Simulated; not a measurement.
**ZnIn: a trial structure relaxed**

Aim: relax ZnIn from this start, NaTl (B32) type (Fd-3m, No. 227), and see where it ends.

Method: DFT PBE, scalar-relativistic, plane waves, PAW.

## 1. The starting structure

Symmetry: Fd-3m, No. 227, cubic system. The conventional cell has a = 6.906 Å, b = 6.906 Å, c = 6.906 Å, α = 90.00°, β = 90.00°, γ = 90.00°. Zn (site symmetry -43m) has 4 Zn at 2.99 Å and 4 In at 2.99 Å as nearest neighbours. Around In (site symmetry -43m) lie 4 Zn at 2.99 Å and 4 In at 2.99 Å.

Coordinates:

```
CELL_PARAMETERS angstrom
0.00000 3.45280 3.45280
3.45280 0.00000 3.45280
3.45280 3.45280 0.00000
ATOMIC_POSITIONS crystal
Zn 0.50000 0.50000 0.50000
Zn 0.75000 0.75000 0.75000
In 0.00000 0.00000 0.00000
In 0.25000 0.25000 0.25000
```

This is candidate A: NaTl (B32) type (Fd-3m, No. 227).

## 2. Probe: one point at the start (candidate A)

input.yaml

```yaml
crystal:
  lattice:
    - [0.0, 3.4528010432, 3.4528010432]
    - [3.4528010432, 0.0, 3.4528010432]
    - [3.4528010432, 3.4528010432, 0.0]
  atoms:
    - { symbol: Zn, position: [0.5, 0.5, 0.5] }
    - { symbol: Zn, position: [0.75, 0.75, 0.75] }
    - { symbol: In, position: [0.0, 0.0, 0.0] }
    - { symbol: In, position: [0.25, 0.25, 0.25] }
basis:
  ecutwfc: 420
kpoints:
  mp_grid: { grid: [4, 4, 4] }
hamiltonian:
  xc: pbe
scf:
  occupations: { method: gaussian, width: 0.1 }
  lower_state_search: "off"
output:
  forces: true
  stress: true
  eigenvalues: true
```

The run is started by

```bash
$ dft run input.yaml --threads 1 --pin off --max-ram 2560MiB --backend cpu --events-out ev --progress --plain --runs-dir out
```

Log, shortened:

```text
[...]
SCF converged after 6 iterations
Free energy (F): -17833.285965 eV
[...]
E sigma→0 (E₀):  -17833.279521 eV
Entropy (-TS):   -0.012888 eV (-3.222 meV/atom)
Fermi energy:    10.436354 eV
[...]
--- Forces (eV/Å), atoms counted from 1 ---
  atom   1  Zn    -0.00000000    -0.00000000     0.00000000
  atom   2  Zn    -0.00000000    -0.00000000     0.00000000
  atom   3  In     0.00000000    -0.00000000    -0.00000000
  atom   4  In     0.00000000    -0.00000000     0.00000000
[...]
--- Stress (GPa, compression-positive) ---
        3.823751      -0.000000      -0.000000
       -0.000000       3.823751       0.000000
       -0.000000      -0.000000       3.823751
  P = ⅓ Tr σ = 3.8238 GPa (38.238 kbar)
--- Band table (eV; the first three rows and the last of 8) ---
[...]
```

Wall time 1.6 s (1 thread of Intel Xeon 6975P-C (Granite Rapids), shared host); peak memory 0.37 GiB.

Read-out: pressure 3.8 GPa, largest force 0.00 eV/Å, gap on this mesh none (metal). The gap decides the next run's mesh: 12×12×12 points.

## 3. The relaxation (candidate A)

Changes to input.yaml since step 2:

```diff
@@ -13,3 +13,3 @@
 kpoints:
-  mp_grid: { grid: [4, 4, 4] }
+  mp_grid: { grid: [12, 12, 12] }
 hamiltonian:
@@ -18,3 +18,2 @@
   occupations: { method: gaussian, width: 0.1 }
-  lower_state_search: "off"
 output:
@@ -23 +22,10 @@
   eigenvalues: true
+  write_density: true
+  write_potential: true
+  elf: true
+  volumetric_format: npy
+relax:
+  adjacent_minimum: "off"
+  f_tol: 0.01
+  max_steps: 80
+  cell: { stress_tol: 0.05 }
```

The run is started by

```bash
$ dft run input.yaml --threads 1 --pin off --max-ram 2560MiB --backend cpu --events-out ev --progress --plain --runs-dir out
```

Log:

```text
Warning: RAYON_NUM_THREADS=1 ignored (pool sized by the plan → 1); use --threads N
Engine: dft, x86_64-unknown-linux-gnu
Pseudopotentials: kind: paw
Pseudopotential: Zn, paw, valence charge 12, recommended cutoff 420 eV (normal), Zn.paw
Pseudopotential: In, paw, valence charge 13, recommended cutoff 420 eV (normal), In.paw
Functional definition: PBE
  parameter kappa = 0.804
  parameter beta = 0.06672455060314922
  exchange = pbe_x(kappa = kappa, mu = beta*pi^2/3)
  correlation = pbe_c(beta = beta)
Crystal: 4 atoms, lattice volume = 82.327 Å³
Basis set: ecut = 420 eV, 1639 PW (Γ), exchange–correlation on 72×72×72 points (8 copies of the dense FFT grid, shifted against one another)
Bands: 30, of which v1, the nominal top of the filled ones, is band 25 counted from 1 (24 counted from 0)
Symmetry: 48 space group operations
Space group: Fd-3m (ITA 227), of the structure as read, at distance tolerance 4.4e-5 Å
k-points: 72 of 1728
Non-local potential: Zn, projectors of the file, l = 0: 2, l = 1: 2, l = 2: 3, l = 3: 1
Non-local potential: In, projectors of the file, l = 0: 2, l = 1: 2, l = 2: 2, l = 3: 2
PAW form: soft (Blöchl's): semilocal exchange-correlation on the pseudo side does not see the compensation charge
PAW one-centre angular grid: Zn, 590 points (default); XC on 64 Gauss nodes
PAW one-centre angular grid: In, 590 points (default); XC on 64 Gauss nodes
Initial density: superposition of atomic densities (neutral atoms: chi_scale 0, normalization atom), corrected by the library's trained network
Initial wavefunctions: pseudopotential atomic-orbital guess
Functional: x = pbe(κ = 0.804, μ = 0.2195149727645171), c = pbe(β = 0.06672455060314922)
SCF iter   1: F=—  HF=-17833.007659 eV  |F-HF|=—  |Δ(HF+E_count)|=         —  Δρ=1.78e-3  dr2=3.65e-3  ethr=1.77e-3  ⟨swp⟩=5.7  Hψ=9430  notcnv=0
preconditioner: auto → Kerker (q_TF=auto, 2.511 Å⁻¹)  [metal: Δε(μ)=0.023 eV  Ē_g=12.497 eV  σ=0.100 eV  W_gap=0.13  n_scr=14 (ndim 8)  ℏωp=28.9 eV  f_vac=0.000  D(μ)=1.89/eV (n_scr^D=14)]
SCF iter   2: F=—  HF=-17833.005028 eV  |F-HF|=—  |Δ(HF+E_count)|=   2.63e-3  Δρ=8.43e-4  dr2=1.19e-3  ethr=7.30e-6  ⟨swp⟩=2.1  Hψ=4077  notcnv=0
SCF iter   3: F=—  HF=-17833.004773 eV  |F-HF|=—  |Δ(HF+E_count)|=   2.54e-4  Δρ=4.80e-4  dr2=2.90e-4  ethr=2.38e-6  ⟨swp⟩=2.8  Hψ=3742  notcnv=0  defer=1
SCF iter   4: F=—  HF=-17833.004693 eV  |F-HF|=—  |Δ(HF+E_count)|=   8.01e-5  Δρ=1.35e-4  dr2=1.95e-5  ethr=5.79e-7  ⟨swp⟩=2.5  Hψ=3294  notcnv=0  defer=1
SCF iter   5: F=—  HF=-17833.004688 eV  |F-HF|=—  |Δ(HF+E_count)|=   5.04e-6  Δρ=9.98e-5  dr2=4.88e-6  ethr=3.91e-8  ⟨swp⟩=2.0  Hψ=3926  notcnv=0  defer=1
SCF iter   6: F=—  HF=-17833.004686 eV  |F-HF|=—  |Δ(HF+E_count)|=   1.97e-6  Δρ=3.07e-5  dr2=3.93e-7  ethr=9.76e-9  ⟨swp⟩=2.0  Hψ=3817  notcnv=0  defer=1
SCF iter   7: F=-17833.004686 eV  HF=-17833.004686 eV  |F-HF|=3.53e-9  |Δ(HF+E_count)|=   2.47e-7  Δρ=5.70e-6  dr2=2.47e-8  ethr=2.00e-10  ⟨swp⟩=10.6  Hψ=16702  notcnv=0
SCF 1 converged in 7 iterations: F = -17833.004686 eV  dr2 = 2.47e-8
relax step   1: F+E_penalty+E_count = -17833.00468595 eV  Δ(F+E_penalty+E_count) = +0.000e0 eV  max|allowed force component| = 9.306e-18 eV/Å  Δτ_max = 0.0000 Å  P = +3.873 GPa  Ω = 82.327 Å³  (7 SCF iters, dr2 threshold 1.00e-7 eV, accepted)
Crystal: 4 atoms, lattice volume = 90.068 Å³
Basis set: ecut = 420 eV, 1807 PW (Γ), exchange–correlation on 72×72×72 points (8 copies of the dense FFT grid, shifted against one another)
Initial density: handed on by an earlier stage of this run
Initial wavefunctions: those handed on with the density
iter 1 solved again at ethr=2.16e-5 eV; its pass at ethr=3.10e-3 eV (dr2=1.08e-2 eV) is discarded
SCF iter   1: F=—  HF=-17833.079219 eV  |F-HF|=—  |Δ(HF+E_count)|=         —  Δρ=3.71e-3  dr2=1.09e-2  ethr=2.16e-5  ⟨swp⟩=1.3  Hψ=13230  notcnv=0
preconditioner: auto → Kerker (q_TF=auto, 2.473 Å⁻¹)  [metal: Δε(μ)=0.013 eV  Ē_g=12.234 eV  σ=0.100 eV  W_gap=0.07  n_scr=14 (ndim 8)  ℏωp=27.7 eV  f_vac=0.000  D(μ)=2.09/eV (n_scr^D=14)]
SCF iter   2: F=—  HF=-17833.076635 eV  |F-HF|=—  |Δ(HF+E_count)|=   2.58e-3  Δρ=1.39e-3  dr2=1.79e-3  ethr=2.16e-5  ⟨swp⟩=2.0  Hψ=2918  notcnv=0
SCF iter   3: F=—  HF=-17833.076025 eV  |F-HF|=—  |Δ(HF+E_count)|=   6.10e-4  Δρ=1.10e-3  dr2=1.22e-3  ethr=3.58e-6  ⟨swp⟩=2.0  Hψ=2952  notcnv=0
SCF iter   4: F=—  HF=-17833.075725 eV  |F-HF|=—  |Δ(HF+E_count)|=   3.00e-4  Δρ=3.56e-4  dr2=5.36e-5  ethr=2.45e-6  ⟨swp⟩=2.1  Hψ=3041  notcnv=0
SCF iter   5: F=—  HF=-17833.075763 eV  |F-HF|=—  |Δ(HF+E_count)|=   3.86e-5  Δρ=9.80e-5  dr2=4.30e-6  ethr=1.07e-7  ⟨swp⟩=2.2  Hψ=3722  notcnv=0
SCF iter   6: F=-17833.075764 eV  HF=-17833.075763 eV  |F-HF|=2.30e-7  |Δ(HF+E_count)|=   1.33e-7  Δρ=1.78e-5  dr2=1.55e-7  ethr=8.00e-10  ⟨swp⟩=7.8  Hψ=17987  notcnv=0
SCF 2 converged in 6 iterations: F = -17833.075764 eV  dr2 = 1.55e-7
relax step   2: F+E_penalty+E_count = -17833.07576364 eV  Δ(F+E_penalty+E_count) = -7.108e-2 eV  max|allowed force component| = 2.461e-17 eV/Å  Δτ_max = 0.0000 Å  P = -0.411 GPa  Ω = 90.068 Å³  energy of the carried Pulay correction = -2.965e-3 eV  (6 SCF iters, dr2 threshold 4.00e-7 eV, accepted)
Crystal: 4 atoms, lattice volume = 89.264 Å³
iter 1 solved again at ethr=2.06e-7 eV; its pass at ethr=3.10e-3 eV (dr2=1.03e-4 eV) is discarded
SCF iter   1: F=—  HF=-17833.077295 eV  |F-HF|=—  |Δ(HF+E_count)|=         —  Δρ=3.32e-4  dr2=8.99e-5  ethr=2.06e-7  ⟨swp⟩=3.0  Hψ=12673  notcnv=0
preconditioner: auto → Kerker (q_TF=auto, 2.477 Å⁻¹)  [metal: Δε(μ)=0.046 eV  Ē_g=12.198 eV  σ=0.100 eV  W_gap=0.25  n_scr=14 (ndim 8)  ℏωp=27.8 eV  f_vac=0.000  D(μ)=2.06/eV (n_scr^D=14)]
SCF iter   2: F=—  HF=-17833.077277 eV  |F-HF|=—  |Δ(HF+E_count)|=   1.77e-5  Δρ=1.30e-4  dr2=1.41e-5  ethr=1.80e-7  ⟨swp⟩=2.0  Hψ=2919  notcnv=0
SCF iter   3: F=—  HF=-17833.077273 eV  |F-HF|=—  |Δ(HF+E_count)|=   4.94e-6  Δρ=9.93e-5  dr2=1.01e-5  ethr=2.83e-8  ⟨swp⟩=2.0  Hψ=2978  notcnv=0
SCF iter   4: F=—  HF=-17833.077270 eV  |F-HF|=—  |Δ(HF+E_count)|=   2.41e-6  Δρ=3.21e-5  dr2=4.25e-7  ethr=2.01e-8  ⟨swp⟩=2.0  Hψ=2950  notcnv=0
SCF iter   5: F=-17833.077270 eV  HF=-17833.077270 eV  |F-HF|=7.04e-9  |Δ(HF+E_count)|=   2.48e-7  Δρ=9.09e-6  dr2=3.67e-8  ethr=8.00e-10  ⟨swp⟩=10.0  Hψ=17451  notcnv=0
SCF 3 converged in 5 iterations: F = -17833.077270 eV  dr2 = 3.67e-8
relax step   3: F+E_penalty+E_count = -17833.07727038 eV  Δ(F+E_penalty+E_count) = -1.507e-3 eV  max|allowed force component| = 1.041e-17 eV/Å  Δτ_max = 0.0000 Å  P = -0.068 GPa  Ω = 89.264 Å³  energy of the carried Pulay correction = -2.669e-3 eV  (5 SCF iters, dr2 threshold 4.00e-7 eV, accepted)
Crystal: 4 atoms, lattice volume = 89.114 Å³
iter 1 solved again at ethr=7.15e-9 eV; its pass at ethr=3.10e-3 eV (dr2=3.58e-6 eV) is discarded
SCF iter   1: F=—  HF=-17833.077356 eV  |F-HF|=—  |Δ(HF+E_count)|=         —  Δρ=6.08e-5  dr2=3.15e-6  ethr=7.15e-9  ⟨swp⟩=3.0  Hψ=12504  notcnv=0
preconditioner: auto → Kerker (q_TF=auto, 2.478 Å⁻¹)  [metal: Δε(μ)=0.049 eV  Ē_g=12.208 eV  σ=0.100 eV  W_gap=0.27  n_scr=14 (ndim 8)  ℏωp=27.8 eV  f_vac=0.000  D(μ)=2.06/eV (n_scr^D=14)]
SCF iter   2: F=—  HF=-17833.077359 eV  |F-HF|=—  |Δ(HF+E_count)|=   3.32e-6  Δρ=2.76e-5  dr2=6.38e-7  ethr=6.30e-9  ⟨swp⟩=2.0  Hψ=2913  notcnv=0
SCF iter   3: F=—  HF=-17833.077359 eV  |F-HF|=—  |Δ(HF+E_count)|=   1.50e-7  Δρ=2.03e-5  dr2=4.19e-7  ethr=1.28e-9  ⟨swp⟩=2.0  Hψ=2946  notcnv=0
SCF iter   4: F=—  HF=-17833.077359 eV  |F-HF|=—  |Δ(HF+E_count)|=   8.21e-8  Δρ=5.86e-6  dr2=1.37e-8  ethr=8.38e-10  ⟨swp⟩=2.0  Hψ=2929  notcnv=0
SCF iter   5: F=-17833.077359 eV  HF=-17833.077359 eV  |F-HF|=4.37e-10  |Δ(HF+E_count)|=   9.31e-9  Δρ=1.72e-6  dr2=1.37e-9  ethr=2.33e-11  ⟨swp⟩=7.8  Hψ=13797  notcnv=0
SCF 4 converged in 5 iterations: F = -17833.077359 eV  dr2 = 1.37e-9
relax step   4: F+E_penalty+E_count = -17833.07735905 eV  Δ(F+E_penalty+E_count) = -8.867e-5 eV  max|allowed force component| = 1.117e-17 eV/Å  Δτ_max = 0.0000 Å  P = -0.002 GPa  Ω = 89.114 Å³  energy of the carried Pulay correction = -2.614e-3 eV  (5 SCF iters, dr2 threshold 1.17e-8 eV, accepted)
Initial wavefunctions: pseudopotential atomic-orbital guess (no wavefunctions were taken with the density)
iter 1 solved again at ethr=2.42e-7 eV; its pass at ethr=3.10e-3 eV (dr2=1.21e-4 eV) is discarded
SCF iter   1: F=—  HF=-17833.077923 eV  |F-HF|=—  |Δ(HF+E_count)|=         —  Δρ=6.36e-4  dr2=1.09e-5  ethr=2.42e-7  ⟨swp⟩=3.0  Hψ=14273  notcnv=0
preconditioner: auto → Kerker (q_TF=auto, 2.478 Å⁻¹)  [metal: Δε(μ)=0.049 eV  Ē_g=12.209 eV  σ=0.100 eV  W_gap=0.27  n_scr=14 (ndim 8)  ℏωp=27.8 eV  f_vac=0.000  D(μ)=2.06/eV (n_scr^D=14)]
SCF iter   2: F=—  HF=-17833.079311 eV  |F-HF|=—  |Δ(HF+E_count)|=   1.39e-3  Δρ=3.44e-4  dr2=9.56e-6  ethr=2.17e-8  ⟨swp⟩=2.6  Hψ=3836  notcnv=0
SCF iter   3: F=—  HF=-17833.079711 eV  |F-HF|=—  |Δ(HF+E_count)|=   4.00e-4  Δρ=1.30e-4  dr2=5.84e-7  ethr=1.91e-8  ⟨swp⟩=2.0  Hψ=2931  notcnv=0
SCF iter   4: F=—  HF=-17833.079788 eV  |F-HF|=—  |Δ(HF+E_count)|=   7.69e-5  Δρ=7.14e-6  dr2=3.98e-8  ethr=1.17e-9  ⟨swp⟩=2.0  Hψ=3247  notcnv=0
SCF iter   5: F=—  HF=-17833.079788 eV  |F-HF|=—  |Δ(HF+E_count)|=   5.73e-8  Δρ=3.30e-6  dr2=3.08e-9  ethr=7.95e-11  ⟨swp⟩=2.0  Hψ=3058  notcnv=0
SCF iter   6: F=—  HF=-17833.079788 eV  |F-HF|=—  |Δ(HF+E_count)|=   7.40e-9  Δρ=1.25e-6  dr2=1.97e-10  ethr=6.17e-12  ⟨swp⟩=2.7  Hψ=4257  notcnv=0
SCF iter   7: F=-17833.079788 eV  HF=-17833.079788 eV  |F-HF|=1.46e-11  |Δ(HF+E_count)|=   6.06e-9  Δρ=1.35e-7  dr2=2.74e-11  ethr=1.00e-12  ⟨swp⟩=5.8  Hψ=9612  notcnv=0
SCF 5 converged in 7 iterations: F = -17833.079788 eV  dr2 = 2.74e-11
relax step   5: F+E_penalty+E_count = -17833.07978817 eV  Δ(F+E_penalty+E_count) = -2.429e-3 eV  max|allowed force component| = 2.660e-17 eV/Å  Δτ_max = 0.0000 Å  P = -0.016 GPa  Ω = 89.114 Å³  stress off target by 1.59e-2 GPa  SCF on the basis re-selected at this cell (its energy is not comparable with the rows above)  (7 SCF iters)
basis re-selected at this cell: Δ(F+E_penalty+E_count) = -2.429e-3 eV, ΔP = -0.013 GPa vs the last step (what re-selecting the basis moved, of the pressure what is left beyond the Pulay correction that the steps carried, after the strain that the cell walked since its last selection, with what the two solves' SCF thresholds leave and, on support functions, any second-order correction that the steps lacked; it is no measure of the basis error at this ecutwfc). This SCF's stress stands 1.59e-2 GPa from its target on what of the cell is left free (relax.cell.stress_tol is 5.00e-2 GPa) and its largest allowed force component is 2.66e-17 eV/Å (relax.f_tol is 1.00e-2 eV/Å): within both
SCF converged after 7 iterations
Free energy (F): -17833.079788 eV
Harris-Foulkes:  -17833.079788 eV  (|F-HF|=1.46e-11)
Internal energy: -17833.069481 eV  (E = F + TS)
E sigma→0 (E₀):  -17833.074635 eV
Entropy (-TS):   -0.010307 eV (-2.577 meV/atom)
Fermi energy:    9.467922 eV
--- Per-component energies (eV) ---
  E_band       = 6.266318
  E_kinetic    = 742.977746
  E_local      = -5491.088246  (includes V_loc(G=0)·N_el)
  E_nonlocal   = 1956.810666
  E_hartree    = 2243.610939
  E_xc         = -704.871314
  E_vxc        = -301.672988  (∫ρ·V_xc dr)
  E_paw        = -11957.685210  (= ΣΔE_a)
  E_vpaw       = -1387.981913  (= ΣTr[D̂ρ^β])
  E_aug_tail   = -0.000663  (compensation charges beyond the density's cutoff)
  E_ewald      = -4622.823399
  E_smearing   = -0.010307  (= −TS)
  E_closure    = -0.000000  (closes the sum)
  Σ components = -17833.079788   (vs F -17833.079788, Δ=0.00e0)
--- Forces (eV/Å), atoms counted from 1 ---
  atom   1  Zn     0.00000000     0.00000000     0.00000000
  atom   2  Zn    -0.00000000    -0.00000000    -0.00000000
  atom   3  In    -0.00000000    -0.00000000    -0.00000000
  atom   4  In    -0.00000000     0.00000000     0.00000000
  max |Σ_I F_I| component: 2.04e-17 eV/Å
--- Stress (GPa, compression-positive) ---
       -0.015866       0.000000      -0.000000
        0.000000      -0.015866       0.000000
        0.000000      -0.000000      -0.015866
  P = ⅓ Tr σ = -0.0159 GPa (-0.159 kbar)
--- Band table (eV; the first three rows and the last of 72) ---
  k-point 0: bands = ["-5.2484", "-5.2484", "-5.2484", "-5.2060", "-5.2060", "-4.9483", "-4.9483", "-4.9483", "-4.9023", "-4.9023", "0.1376", "2.3836", "2.3836", "2.3836", "2.4180", "2.4180", "2.5755", "2.5755", "2.5755", "2.6631", "2.6631", "8.6713", "8.8398", "10.4048", "10.4048", "10.4048", "10.5700", "10.5700", "10.5700", "12.1112"]
  k-point 1: bands = ["-5.2547", "-5.2547", "-5.2475", "-5.1976", "-5.1976", "-4.9521", "-4.9521", "-4.9499", "-4.8995", "-4.8995", "0.2028", "2.3754", "2.3754", "2.3848", "2.4278", "2.4278", "2.5674", "2.5741", "2.5741", "2.6632", "2.6632", "8.2045", "8.6054", "9.9902", "9.9902", "10.0387", "11.0558", "11.0558", "11.2782", "11.9764"]
  k-point 2: bands = ["-5.2650", "-5.2650", "-5.2451", "-5.1817", "-5.1817", "-4.9599", "-4.9599", "-4.9541", "-4.8940", "-4.8940", "0.3980", "2.3641", "2.3641", "2.3894", "2.4413", "2.4413", "2.5436", "2.5727", "2.5727", "2.6632", "2.6632", "7.0255", "8.3808", "9.6193", "9.6193", "10.5056", "10.5543", "11.2445", "11.2445", "12.0922"]
  k-point 71: bands = ["-5.3143", "-5.3143", "-5.1370", "-5.1370", "-5.0669", "-5.0669", "-5.0199", "-5.0199", "-4.8511", "-4.8511", "2.1829", "2.1829", "2.4524", "2.4524", "2.4901", "2.4901", "2.5435", "2.5435", "2.6754", "2.6754", "3.9898", "3.9898", "4.8213", "4.8213", "10.7469", "10.7469", "10.9513", "10.9513", "16.2381", "16.2381"]
--- Relaxed structure (4 steps of the walk, 4 accepted, 1 SCFs on fresh bases) ---
  F+E_penalty+E_count = -17833.07978817 eV   max|allowed force component| = 2.660e-17 eV/Å   (the final SCF, on the basis selected at the relaxed cell)
  cell:  # Å, volume = 89.1136 Å³
    - [6.369214765413009e-35, 3.5451774984443296, 3.5451774984443296]
    - [3.5451774984443296, 5.7322935645781865e-34, 3.5451774984443296]
    - [3.5451774984443296, 3.5451774984443296, -2.5476860164477963e-35]
  atoms:
    - { symbol: Zn, position: [0.5, 0.5, 0.5] }
    - { symbol: Zn, position: [0.75, 0.75, 0.75] }
    - { symbol: In, position: [-7.565449578393182e-34, 9.102270891234911e-34, 9.676581596872718e-34] }
    - { symbol: In, position: [0.25, 0.25, 0.25] }
```

Wall time 53 s (1 thread of Intel Xeon 6975P-C (Granite Rapids), shared host); peak memory 0.5 GiB.

Step by step:

```csv
step,E - E(step 1) (eV/cell),largest force component (eV/Å),pressure (GPa),volume (Å³)
1,0.0000,0.0000,3.87,82.33
2,-0.0711,0.0000,-0.41,90.07
3,-0.0726,0.0000,-0.07,89.26
4,-0.0727,0.0000,0.00,89.11
5,-0.0751,0.0000,-0.02,89.11
```

Step 1 is the start. Step 5 repeats the geometry before it on a plane-wave basis chosen anew for that cell, so its energy need not be comparable with the rows above.

Lengths and angles in the start's conventional setting:

|  | before | after | change |
| --- | --- | --- | --- |
| a (Å) | 6.906 | 7.090 | +2.7 % |
| b (Å) | 6.906 | 7.090 | +2.7 % |
| c (Å) | 6.906 | 7.090 | +2.7 % |
| volume (Å³/atom) | 20.58 | 22.28 | +8.2 % |
| shortest distance (Å) | 2.990 | 3.070 | +2.7 % |
| space group (0.01 Å) | Fd-3m | Fd-3m | same |

The run keeps the 48 symmetry operations of the start, so it could not have lowered the symmetry.

The maps below are laid out on this run's own conventional cell (a, b, c = 7.090, 7.090, 7.090 Å).

Density in a lattice plane of the grid's cell (edges 7.09 and 7.09 Å, at 0.000 of the third edge), which holds Zn and In.

Values in e/Å³, 12 rows by 12 columns:
```
 3.43  1.06  0.18  0.09  0.13  0.58  2.11  0.60  0.13  0.09  0.18  1.06
 0.25  0.18  0.11  0.09  0.10  0.13  0.17  0.13  0.09  0.09  0.11  0.18
 0.09  0.09  0.09  0.10  0.09  0.09  0.09  0.09  0.09  0.09  0.09  0.09
 0.17  0.13  0.10  0.09  0.11  0.18  0.25  0.18  0.11  0.09  0.09  0.13
 2.11  0.58  0.13  0.09  0.18  1.06  3.43  1.06  0.18  0.09  0.13  0.60
45.84  2.11  0.17  0.09  0.25  3.43 12.98  3.43  0.25  0.09  0.17  2.11
 2.11  0.60  0.13  0.09  0.18  1.06  3.43  1.06  0.18  0.09  0.13  0.58
 0.17  0.13  0.09  0.09  0.11  0.18  0.25  0.18  0.11  0.09  0.10  0.13
 0.09  0.09  0.09  0.09  0.09  0.09  0.09  0.09  0.09  0.10  0.09  0.09
 0.25  0.18  0.11  0.09  0.09  0.13  0.17  0.13  0.10  0.09  0.11  0.18
 3.43  1.06  0.18  0.09  0.13  0.60  2.11  0.58  0.13  0.09  0.18  1.06
12.98  3.43  0.25  0.09  0.17  2.11 45.84  2.11  0.17  0.09  0.25  3.43
```
Columns run along the first of these edges and rows up along the second, over one cell in 12 and 12 even steps from the bottom left corner. Atoms in the plane (fractional): Zn at (0.00, 0.50), Zn at (0.50, 0.00), In at (0.00, 0.00), In at (0.50, 0.50).

ELF in the same plane.

Ten even steps from '0' (0.00) to '9' (0.28):
```
027988777751015777788972
799898778776567787789999
988998778887778887789988
889887777787778777778898
677777677777677777677777
778777778898889887777787
778887789988988998778887
567787789899799998778776
015777788972027988777751
002777688940004988677720
015777788972027988777751
567787789999799898778776
778887789988988998778887
778777778898889887777787
677777677777677777677777
889887777787778777778898
988998778887778887789988
799998778776567787789899
027988777751015777788972
004988677720002777688940
```
Columns run along the first of these edges and rows up along the second, over one cell in 24 and 20 even steps from the bottom left corner. Atoms in the plane (fractional): Zn at (0.00, 0.50), Zn at (0.50, 0.00), In at (0.00, 0.00), In at (0.50, 0.50).

Both are smooth fields of the valence electrons: close to the nuclei they are not physical.

(Part 1 of 3 ends here.)
